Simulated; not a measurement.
# Si64Se defect cell: levels of theory, part 3 of 3

The task, for Si64Se defect cell: compare levels of theory.

DFT LDA, scalar-relativistic, plane waves, PAW, and further levels as typed in the inputs.

**4. Relaxing cell and atoms: r2SCAN**

Against the reference cell of the series, the lattice is replaced; atoms are rattled by 0.02 Å.

input.yaml reads:

```yaml
crystal:
  lattice:
    - [10.8884, 0.0, 0.0]
    - [0.0, 10.8884, 0.0]
    - [0.0, 0.0, 10.8884]
  atoms:
    - { symbol: Se, position: [0.8781051866, 0.8741441582, 0.8750602846] }
    - { symbol: Si, position: [0.0007485329, -0.0014491074, 3.7941e-06] }
    - { symbol: Si, position: [-1.6355e-06, 0.2467768923, 0.2518692517] }
    - { symbol: Si, position: [0.251103006, -0.0011487987, 0.2496848972] }
    - { symbol: Si, position: [0.2509281426, 0.2495199361, -0.0004458857] }
    - { symbol: Si, position: [0.1223306612, 0.1260186626, 0.1252275466] }
    - { symbol: Si, position: [0.1255041327, 0.3721960535, 0.3780320335] }
    - { symbol: Si, position: [0.3752834862, 0.1242888947, 0.3787270347] }
    - { symbol: Si, position: [0.3749166342, 0.3723353685, 0.1242556705] }
    - { symbol: Si, position: [-0.0042032165, 0.0019275496, 0.4992350128] }
    - { symbol: Si, position: [-0.0013639351, 0.2519699315, 0.746967276] }
    - { symbol: Si, position: [0.2509834858, -0.0037919525, 0.7487837344] }
    - { symbol: Si, position: [0.2477880683, 0.2526853819, 0.5032441146] }
    - { symbol: Si, position: [0.1243949272, 0.1265442732, 0.6246693979] }
    - { symbol: Si, position: [0.1260434258, 0.3736171757, 0.8718620932] }
    - { symbol: Si, position: [0.3716880374, 0.1257037248, 0.8791284212] }
    - { symbol: Si, position: [0.3754948599, 0.3740363972, 0.6285120291] }
    - { symbol: Si, position: [0.0004358801, 0.5001863157, 0.0004639391] }
    - { symbol: Si, position: [-0.0002431527, 0.7494315485, 0.2473642345] }
    - { symbol: Si, position: [0.2509213918, 0.4998259148, 0.2521914807] }
    - { symbol: Si, position: [0.2493225479, 0.7464983471, -0.0001829665] }
    - { symbol: Si, position: [0.1281217393, 0.6242957218, 0.1233654956] }
    - { symbol: Si, position: [0.1228075899, 0.8730713111, 0.374448599] }
    - { symbol: Si, position: [0.3728325886, 0.6277508892, 0.3744808507] }
    - { symbol: Si, position: [0.3751995672, 0.877641783, 0.1277613213] }
    - { symbol: Si, position: [-0.0003907516, 0.5006097759, 0.5013501094] }
    - { symbol: Si, position: [-0.0003542402, 0.7467341155, 0.7512025747] }
    - { symbol: Si, position: [0.2516427617, 0.5007632023, 0.7483036173] }
    - { symbol: Si, position: [0.2496399337, 0.7489148639, 0.4994494853] }
    - { symbol: Si, position: [0.127382141, 0.6278095581, 0.6262295988] }
    - { symbol: Si, position: [0.1260079445, 0.8762428437, 0.8749775133] }
    - { symbol: Si, position: [0.3748610201, 0.623762637, 0.8748973817] }
    - { symbol: Si, position: [0.3791511094, 0.8765962664, 0.6243715936] }
    - { symbol: Si, position: [0.499133157, -0.0015879101, 0.0006876499] }
    - { symbol: Si, position: [0.5007191979, 0.2473492494, 0.2508933088] }
    - { symbol: Si, position: [0.7489539836, 0.0026206259, 0.2502880937] }
    - { symbol: Si, position: [0.753155156, 0.2491585048, -0.0005289737] }
    - { symbol: Si, position: [0.6255506931, 0.126939584, 0.1260394227] }
    - { symbol: Si, position: [0.622734242, 0.3753359551, 0.3750408595] }
    - { symbol: Si, position: [0.8742118794, 0.1238095491, 0.3782099799] }
    - { symbol: Si, position: [0.8742829314, 0.3734461948, 0.1261702598] }
    - { symbol: Si, position: [0.5002399305, -0.0001392562, 0.5014351086] }
    - { symbol: Si, position: [0.5008975156, 0.2506652768, 0.75177106] }
    - { symbol: Si, position: [0.7505209883, -0.0011331728, 0.7493345538] }
    - { symbol: Si, position: [0.7490430691, 0.2503852211, 0.4980199388] }
    - { symbol: Si, position: [0.6216341685, 0.1251619245, 0.6225450561] }
    - { symbol: Si, position: [0.6214145731, 0.3756857404, 0.8736939253] }
    - { symbol: Si, position: [0.8759112917, 0.1240249187, 0.8729391602] }
    - { symbol: Si, position: [0.8727158857, 0.3740541728, 0.6244978458] }
    - { symbol: Si, position: [0.4984874544, 0.4994836562, -0.0028215391] }
    - { symbol: Si, position: [0.5000266135, 0.7467053952, 0.2496439214] }
    - { symbol: Si, position: [0.7512808018, 0.5020056919, 0.2531490031] }
    - { symbol: Si, position: [0.7471413841, 0.7513936395, 0.0022157198] }
    - { symbol: Si, position: [0.6268011039, 0.6232930021, 0.1257563955] }
    - { symbol: Si, position: [0.6284165822, 0.8722497821, 0.3758749453] }
    - { symbol: Si, position: [0.8770430743, 0.6237204897, 0.3760708099] }
    - { symbol: Si, position: [0.8730329663, 0.8735081213, 0.123499173] }
    - { symbol: Si, position: [0.5003532341, 0.499832884, 0.5017525352] }
    - { symbol: Si, position: [0.4982728792, 0.7497588706, 0.7517653217] }
    - { symbol: Si, position: [0.7510300451, 0.4975668761, 0.7512218575] }
    - { symbol: Si, position: [0.7491212338, 0.7507078846, 0.5005522949] }
    - { symbol: Si, position: [0.6272396659, 0.6252140993, 0.6215948976] }
    - { symbol: Si, position: [0.6224838182, 0.8763429969, 0.8745255201] }
    - { symbol: Si, position: [0.8770902595, 0.6255022571, 0.8736241032] }
    - { symbol: Si, position: [0.8769881833, 0.8735169581, 0.6212296839] }
scf:
  occupations: { method: gaussian, width: 0.05 }
output:
  forces: true
  stress: false
  eigenvalues: true
hamiltonian:
  xc: r2scan
kpoints:
  mp_grid: { grid: [2, 2, 2], shift: [0.5, 0.5, 0.5] }
relax:
  f_tol: 0.015
  max_steps: 60
  cell: { stress_tol: 0.05, fix: [shape] }
```

Launch:

```bash
$ dft run input.yaml --threads 8 --pin off --max-ram 24576MiB --backend cpu --events-out ev --progress --plain --runs-dir out
```

The log of the run:

```text
Warning: RAYON_NUM_THREADS=8 ignored (pool sized by the plan → 8); use --threads N
Engine: dft, x86_64-unknown-linux-gnu
Pseudopotentials: kind: paw
Pseudopotential: Se, paw, valence charge 16, recommended cutoff 500 eV (meta_gga), Se.paw
Pseudopotential: Si, paw, valence charge 4, recommended cutoff 500 eV (meta_gga), Si.paw
Functional definition: r2SCAN
  parameter k0 = 0.174
  parameter k1 = 0.065
  parameter a1 = 4.9479
  exchange = r2scan_x(k0 = k0, k1 = k1, a1 = a1)
  correlation = r2scan_c
Crystal: 65 atoms, lattice volume = 1290.899 Å³
Basis set: ecut = 500 eV, 32795 PW (Γ), exchange–correlation on 320×320×320 points (64 copies of the dense FFT grid, shifted against one another)
Bands: 201, of which v1, the nominal top of the filled ones, is band 136 counted from 1 (135 counted from 0)
Symmetry: 1 space group operations
Space group: P1 (ITA 1), of the structure as read, at distance tolerance 1.1e-4 Å
k-points: 4 of 8 (time reversal used)
Non-local potential: Se, projectors of the file, l = 0: 2, l = 1: 2, l = 2: 3, l = 3: 1
Non-local potential: Si, projectors of the file, l = 0: 2, l = 1: 2, l = 2: 2
PAW form: soft (Blöchl's): semilocal exchange-correlation on the pseudo side does not see the compensation charge
PAW frozen core: Se, regenerated for the run's functional (the file was generated under x = pbe(κ = 0.804, μ = 0.2195149727645171), c = pbe(β = 0.06672455060314922))
PAW frozen core: Si, regenerated for the run's functional (the file was generated under x = pbe(κ = 0.804, μ = 0.2195149727645171), c = pbe(β = 0.06672455060314922))
PAW one-centre angular grid: Se, 590 points (default); XC on 160 Gauss nodes
PAW one-centre angular grid: Si, 302 points (default); XC on 160 Gauss nodes
Initial density: superposition of atomic densities (neutral atoms: chi_scale 0, normalization atom), corrected by the library's trained network
Initial wavefunctions: pseudopotential atomic-orbital guess
Functional: x = r2scan, c = r2scan; τ floored in thin density (d = 2e-4 eV/Å³)
SCF iter   1: F=—  HF=-46371.179816 eV  |F-HF|=—  |Δ(HF+E_count)|=         —  Δρ=3.59e-3  dr2=2.27e-1  dr2_τ=4.10e-1  ethr=1.77e-3  ⟨swp⟩=6.0  Hψ=3797  notcnv=0  defer=168
preconditioner: auto → Kerker (q_TF=auto, 2.105 Å⁻¹)  [metal: Δε(μ)=0.015 eV  Ē_g=8.321 eV  σ=0.050 eV  W_gap=0.17  n_scr=202 (ndim 8)  ℏωp=16.7 eV  f_vac=0.000  D(μ)=38.02/eV (n_scr^D=256)]
SCF iter   2: F=—  HF=-46371.694518 eV  |F-HF|=—  |Δ(HF+E_count)|=   5.15e-1  Δρ=2.49e-3  dr2=1.07e-1  dr2_τ=2.61e-4  ethr=8.34e-5  ⟨swp⟩=2.0  Hψ=1480  notcnv=0  defer=232
SCF iter   3: F=—  HF=-46371.678395 eV  |F-HF|=—  |Δ(HF+E_count)|=   1.61e-2  Δρ=3.51e-4  dr2=5.94e-3  dr2_τ=1.02e-4  ethr=3.92e-5  ⟨swp⟩=2.0  Hψ=1119  notcnv=0  defer=232
SCF iter   4: F=—  HF=-46371.677863 eV  |F-HF|=—  |Δ(HF+E_count)|=   5.32e-4  Δρ=2.42e-4  dr2=3.86e-3  dr2_τ=1.27e-5  ethr=2.18e-6  ⟨swp⟩=2.0  Hψ=1120  notcnv=0  defer=232
SCF iter   5: F=—  HF=-46371.677887 eV  |F-HF|=—  |Δ(HF+E_count)|=   2.38e-5  Δρ=1.09e-4  dr2=8.99e-4  dr2_τ=9.59e-6  ethr=1.42e-6  ⟨swp⟩=2.0  Hψ=1120  notcnv=0  defer=232
SCF iter   6: F=—  HF=-46371.677791 eV  |F-HF|=—  |Δ(HF+E_count)|=   9.59e-5  Δρ=3.11e-5  dr2=7.07e-5  dr2_τ=3.12e-7  ethr=3.31e-7  ⟨swp⟩=2.0  Hψ=1120  notcnv=0  defer=232
SCF iter   7: F=—  HF=-46371.677750 eV  |F-HF|=—  |Δ(HF+E_count)|=   4.12e-5  Δρ=8.80e-6  dr2=3.69e-6  dr2_τ=1.45e-8  ethr=2.60e-8  ⟨swp⟩=2.0  Hψ=800  notcnv=0  defer=232
SCF iter   8: F=—  HF=-46371.677750 eV  |F-HF|=—  |Δ(HF+E_count)|=   2.77e-7  Δρ=2.90e-6  dr2=5.11e-7  dr2_τ=2.00e-9  ethr=1.36e-9  ⟨swp⟩=2.0  Hψ=841  notcnv=0  defer=232
SCF iter   9: F=-46371.677750 eV  HF=-46371.677750 eV  |F-HF|=1.37e-8  |Δ(HF+E_count)|=   6.10e-9  Δρ=8.20e-7  dr2=2.85e-8  dr2_τ=2.94e-10  ethr=3.68e-11  ⟨swp⟩=15.5  Hψ=5356  notcnv=0
SCF 1 converged in 9 iterations: F = -46371.677750 eV  dr2 = 2.85e-8
[... 125 lines left out ...]
    - { symbol: Si, position: [0.12071877257573406, 0.12581344321930474, 0.6234981233749396] }
    - { symbol: Si, position: [0.12385150683561802, 0.3759887949955579, 0.8739663268834672] }
    - { symbol: Si, position: [0.3741011882963508, 0.12481331656181334, 0.8750894572133684] }
    - { symbol: Si, position: [0.375197751485047, 0.37133080211694425, 0.6225653058367894] }
    - { symbol: Si, position: [-0.002087481751098116, 0.5011347537317021, -0.0022623603905013493] }
    - { symbol: Si, position: [-0.0038219536701230134, 0.7543982916363776, 0.24863793677685658] }
    - { symbol: Si, position: [0.2447241121524516, 0.5025875101965196, 0.246451074411782] }
    - { symbol: Si, position: [0.2617791618411895, 0.741236124728893, -0.0043207297667637295] }
    - { symbol: Si, position: [0.12150675095102279, 0.6301078605871547, 0.11985343393649377] }
    - { symbol: Si, position: [0.12320372847991642, 0.8743237216356682, 0.3749075362958133] }
    - { symbol: Si, position: [0.37319372573339765, 0.6236790867129003, 0.37186022872633107] }
    - { symbol: Si, position: [0.3749827692273337, 0.8746147401890032, 0.12268789904412528] }
    - { symbol: Si, position: [-0.003933378019199157, 0.4934076370345705, 0.4922931439541482] }
    - { symbol: Si, position: [0.0059688700016564, 0.7317201388293134, 0.7294799850329114] }
    - { symbol: Si, position: [0.2513862095558176, 0.49596903204381265, 0.7470142624775815] }
    - { symbol: Si, position: [0.24955230557776079, 0.7479096772146117, 0.49691932070625666] }
    - { symbol: Si, position: [0.1279852742091502, 0.6098211538437561, 0.6102388166795132] }
    - { symbol: Si, position: [0.164309948905542, 0.8388233054645423, 0.8337606903590531] }
    - { symbol: Si, position: [0.3811433287747741, 0.6174959439565781, 0.8718027233302891] }
    - { symbol: Si, position: [0.37507835781770926, 0.8731079946490613, 0.6228600643523736] }
    - { symbol: Si, position: [0.49939940694517276, 0.00043882858536223155, -0.000521024565144128] }
    - { symbol: Si, position: [0.4947446091103251, 0.25179423297664966, 0.25085874866414837] }
    - { symbol: Si, position: [0.7332140639015019, 0.004540257779101687, 0.2631618120894975] }
    - { symbol: Si, position: [0.7408221339252713, 0.25780220437156953, 0.0016139736879339185] }
    - { symbol: Si, position: [0.6193758335905691, 0.12797980208141885, 0.12640640775360612] }
    - { symbol: Si, position: [0.623231115199421, 0.3747727281725518, 0.3747634009245472] }
    - { symbol: Si, position: [0.8713049873511576, 0.1261162291634814, 0.37648510510177635] }
    - { symbol: Si, position: [0.8727577865295253, 0.37753575921588917, 0.12428917394739655] }
    - { symbol: Si, position: [0.4971913428679409, -0.0007215084758655659, 0.5024827098338863] }
    - { symbol: Si, position: [0.4996041472888882, 0.24771978851197032, 0.7491235787511681] }
    - { symbol: Si, position: [0.7535090688923396, -0.001889975118236348, 0.7535492927186938] }
    - { symbol: Si, position: [0.7470968832378666, 0.2497739232954144, 0.5015563022757105] }
    - { symbol: Si, position: [0.6259829094838394, 0.12132861435112977, 0.6269628328144696] }
    - { symbol: Si, position: [0.6202898653528011, 0.37631696720382357, 0.8734786771920302] }
    - { symbol: Si, position: [0.8645832567561529, 0.1384344369327918, 0.8777696634965043] }
    - { symbol: Si, position: [0.872637393773254, 0.37461193082401995, 0.6243244704066132] }
    - { symbol: Si, position: [0.49966796604277813, 0.4969705870174724, -5.700594222639725e-5] }
    - { symbol: Si, position: [0.4979927438838301, 0.7492385274894575, 0.24909898012447412] }
    - { symbol: Si, position: [0.7476086776572216, 0.5010760947004905, 0.24987613235608222] }
    - { symbol: Si, position: [0.7483350645128686, 0.7508710144658681, 0.0018783718548274475] }
    - { symbol: Si, position: [0.6225526369220704, 0.6243997052741402, 0.12377304225905486] }
    - { symbol: Si, position: [0.6167806368632407, 0.8726651123348916, 0.381111214886635] }
    - { symbol: Si, position: [0.8735782438242118, 0.6260281717361833, 0.37313277158342145] }
    - { symbol: Si, position: [0.8551683782872517, 0.8825463322887613, 0.14392916894438226] }
    - { symbol: Si, position: [0.4981793921643787, 0.49981934312882065, 0.4986680685906848] }
    - { symbol: Si, position: [0.5009621087717846, 0.7493707362563278, 0.7491433540624937] }
    - { symbol: Si, position: [0.7477732357514048, 0.4991792067147228, 0.7496583957833826] }
    - { symbol: Si, position: [0.7494032409631671, 0.7502080221985931, 0.5002699675126673] }
    - { symbol: Si, position: [0.6244727945071595, 0.6242314336279892, 0.6235254607528693] }
    - { symbol: Si, position: [0.6245580973676569, 0.8745177853080112, 0.8757101036163657] }
    - { symbol: Si, position: [0.8742902152279468, 0.6249192942098358, 0.8715556873094253] }
    - { symbol: Si, position: [0.8778033236855041, 0.8727483292190061, 0.6247720118328234] }
```

Wall time 13 min (8 threads of Intel Xeon Platinum 8488C (Sapphire Rapids), shared host); peak memory 7.3 GiB.

Relaxation path:

```csv
step,energy from step 1 (eV/cell),largest force component (eV/Å),pressure (GPa),volume (Å³)
1,0.0000,1.3386,1.97,1290.90
2,-1.0929,0.3681,0.40,1307.25
3,-1.2412,0.4803,-0.22,1313.76
4,-1.3494,0.3884,-0.19,1313.07
5,-1.5219,0.5367,-0.16,1312.58
6,-1.7040,0.6192,-0.12,1312.23
7,-1.9570,0.7246,-0.03,1310.89
8,-2.3742,1.2161,0.04,1310.70
9,-2.9524,1.2343,0.20,1309.79
10,-3.5495,0.8459,0.15,1311.48
11,-3.8495,0.2682,-0.02,1313.96
12,-3.8791,0.1209,0.09,1312.72
13,-3.8784,0.1027,-0.11,1315.11
14,-3.8836,0.0266,0.02,1313.63
15,-3.8837,0.0094,0.00,1313.83
16,-3.8849,0.0094,0.00,1313.83
```

Step 1 is the start. Step 16 repeats the geometry before it on a plane-wave basis chosen anew for that cell, so its energy need not be comparable with the rows above. Step 13 was tried and not accepted.

|  | before | after | change |
| --- | --- | --- | --- |
| a (Å) | 10.888 | 10.953 | +0.6 % |
| b (Å) | 10.888 | 10.953 | +0.6 % |
| c (Å) | 10.888 | 10.953 | +0.6 % |
| volume (Å³/atom) | 19.86 | 20.21 | +1.8 % |
| shortest distance (Å) | 2.291 | 2.228 | -2.7 % |
| space group (0.01 Å) | P1 | C2 | changed |

**5. Summary of results**

The summary covers parts 1 to 3.

| step | level | energy (eV) | gap on the mesh (eV) | time |
| --- | --- | --- | --- | --- |
| 2 | LDA | -44334.445 | 0.79 | 5.9 min |
| 3 | PBE | -46158.395 | 0.90 | 7.3 min |
| 4 | r2SCAN | -46375.563 | 1.08 | 13 min |

Totals of different systems or levels have different zeros; only balanced differences at one level mean anything.

What this shows: The gap on the mesh runs from 0.79 eV with LDA to 1.08 eV with r2SCAN.

These are semilocal Kohn-Sham gaps, which aren't the measured quantity. Such gaps usually fall short of the measured ones.
